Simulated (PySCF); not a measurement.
# CBrF3 (bromofluoroform): levels of theory compared

We compute a comparison of 4 runs (B3LYP/6-31G*, PBE0/def2-SVP, MP2/6-31G) of CBrF3 (bromofluoroform). 

The calculation is run with PySCF 2.14.0.

1 further run of the same task is left out (set aside as unsound or not needed).

### 1 The system as given

CBrF3 has 5 atoms, charge 0, and is taken as a singlet. As SMILES, `FC(F)(F)Br`. The shape is that of a PBE0-D4/def2-TZVP optimisation.

Bond lengths: F1–C2 1.321 Å, C2–F3 1.321 Å, C2–F4 1.321 Å, C2–Br5 1.931 Å. Angles: F1–C2–F3 108.8°, F1–C2–F4 108.8°, F1–C2–Br5 110.1°, F3–C2–F4 108.8°, F3–C2–Br5 110.1°, F4–C2–Br5 110.1°.

### 2 Energy and gradient at B3LYP/6-31G(d) (spherical functions) (run 1)

File job.py:

```python
from pyscf import gto, dft

mol = gto.Mole()
mol.atom = '''
F      0.037000     0.053990     1.362470
C      0.040800    -0.093400     0.049910
F     -0.703820    -1.138350    -0.263400
F      1.279480    -0.318030    -0.349770
Br    -0.653460     1.495800    -0.799190
'''
mol.verbose = 3
mol.max_memory = 1860
mol.basis = '6-31g*'
mol.build()

calc0 = dft.RKS(mol, xc='b3lyp')
calc0.grids.level = 5
calc0.conv_tol = 1e-10
calc0.kernel()
if not calc0.converged:
    calc0 = calc0.newton().run(calc0.mo_coeff, calc0.mo_occ)

e_tot = calc0.e_tot
print(f'total energy: {e_tot:.8f} hartree')
grad = calc0.nuc_grad_method().kernel()
dip = calc0.dip_moment()
pop, q = calc0.mulliken_pop()
```

Launch:

```console
$ OMP_NUM_THREADS=1 python job.py
```

The log of the run:

```text
converged SCF energy = -2911.48827565881
total energy: -2911.48827566 hartree
[... 8 lines left out ...]
Dipole moment(X, Y, Z, Debye): -0.03096,  0.07088, -0.03788
[... 94 lines left out ...]
charge of    4Br =     -0.06121
```

Run time: 66 s. Hardware: 1 thread of Intel Xeon at 2.50GHz (Skylake/Cascade Lake), shared host; peak memory 0.86 GiB.

### 3 Energy and forces at PBE0/def2-SVP (run 2)

File run.py:

```python
import pyscf.grad
from pyscf import gto, dft

mol = gto.M(
    atom=[
    ('F', (0.037000, 0.053990, 1.362470)),
    ('C', (0.040800, -0.093400, 0.049910)),
    ('F', (-0.703820, -1.138350, -0.263400)),
    ('F', (1.279480, -0.318030, -0.349770)),
    ('Br', (-0.653460, 1.495800, -0.799190)),
],
    basis='def2-svp',
    spin=0,
    max_memory=1860,
    verbose=4,
)

myscf = dft.RKS(mol, xc='pbe0')
myscf.grids.level = 5
myscf.conv_tol = 1e-10
myscf.kernel()
if not myscf.converged:
    myscf = myscf.newton().run(myscf.mo_coeff, myscf.mo_occ)

etot = myscf.e_tot
print(f'total energy: {etot:.8f} hartree')
grad = myscf.Gradients().kernel()
dip = myscf.dip_moment()
pop, q = myscf.mulliken_pop()
```

Launch:

```console
$ OMP_NUM_THREADS=1 python run.py
```

The log of the run:

```text
PySCF version 2.14.0

[... 70 lines left out ...]
converged SCF energy = -2910.59662748333
total energy: -2910.59662748 hartree
[... 12 lines left out ...]
Dipole moment(X, Y, Z, Debye): -0.12383,  0.28345, -0.15145
[... 94 lines left out ...]
charge of    4Br =     -0.06732
```

Wall time 61 s (1 thread of Intel Xeon at 2.50GHz (Skylake/Cascade Lake), shared host); peak memory 0.86 GiB.

Run 3 isn't shown in full; the table further down has it.

### 4 Energy and gradient at MP2/6-31G (run 4)

File calc.py:

```python
import pyscf.grad
from pyscf import gto, mp

mol = gto.M(
    atom='''
F      0.037000     0.053990     1.362470
C      0.040800    -0.093400     0.049910
F     -0.703820    -1.138350    -0.263400
F      1.279480    -0.318030    -0.349770
Br    -0.653460     1.495800    -0.799190
''',
    verbose=4,
    max_memory=1860,
    charge=0,
    basis='6-31g',
)

mf = mol.RHF()
mf.conv_tol = 1e-10
mf.kernel()
if not mf.converged:
    mf = mf.newton().run(mf.mo_coeff, mf.mo_occ)

pt = mp.MP2(mf, frozen=13).run()
etot = pt.e_tot
print('E(%s) = %.9f' % ('MP2', etot))
grad = pt.Gradients().kernel()
mf.analyze()
```

Launch:

```console
$ OMP_NUM_THREADS=1 python calc.py
```

The log of the run:

```text
PySCF version 2.14.0

[... 83 lines left out ...]
DFT Exchange-Correlation Energy =     -125.110634534806650
[... 10 lines left out ...]
MO #9   energy= -11.6006989351267  occ= 2
[... 8 lines left out ...]
MO #18  energy= -3.19378571621119  occ= 2
[... 8 lines left out ...]
MO #27  energy= -0.742966636112722 occ= 2
[... 8 lines left out ...]
MO #36  energy= 0.324379796274638  occ= 0
[... 8 lines left out ...]
MO #45  energy= 0.718406960072362  occ= 0
[... 8 lines left out ...]
MO #54  energy= 1.74037344359208   occ= 0
[... 8 lines left out ...]
MO #63  energy= 4.48780870046487   occ= 0
[... 71 lines left out ...]
Dipole moment(X, Y, Z, Debye): -0.38378,  0.87845, -0.46935
```

It took 26 s on 1 thread of Intel Xeon at 2.50GHz (Skylake/Cascade Lake), shared host; peak memory 0.33 GiB.

### 5 All runs side by side

```
run                               level  Cartesian functions  integration grid   energy (Eh)  dipole moment (D) of the reference  HOMO energy (eV)  LUMO energy (eV)  wall time
  1  B3LYP/6-31G* (spherical functions)                   no                 5  -2911.488276                                0.09             -8.67             -0.98       66 s
  2                       PBE0/def2-SVP                   no                 5  -2910.596627                                0.34             -9.07             -0.55       61 s
  3  B3LYP/6-31G* (Cartesian functions)                  yes                 5  -2911.500374                                0.08             -8.67             -0.99       62 s
  4                           MP2/6-31G                   no                 –  -2908.718974                                1.07            -12.73              2.53       26 s
```

### 6 Results

```
                                           quantity           value
                                run 4: total energy  -2908.71897 Eh
        run 4: dipole moment (Hartree–Fock density)          1.07 D
         run 4: HOMO energy (Hartree–Fock orbitals)       -12.73 eV
         run 4: LUMO energy (Hartree–Fock orbitals)         2.53 eV
       run 4: HOMO–LUMO gap (Hartree–Fock orbitals)        15.26 eV
run 4: correlation energy (13 core orbitals frozen)      -620.8 mEh
                    run 4: largest force on an atom      3.615 eV/Å
```

What this shows: Over runs 1, 2, 3 the dipole moment (its size) runs from 0.08 D (B3LYP/6-31G*) to 0.34 D (PBE0/def2-SVP). The two ends differ in method and basis. Over runs 1, 2, 3 the HOMO–LUMO gap runs from 7.68 eV (B3LYP/6-31G*) to 8.51 eV (PBE0/def2-SVP). Totals of different functionals can't be ranked against each other. All runs together took 3.6 min, the longest 66 s.
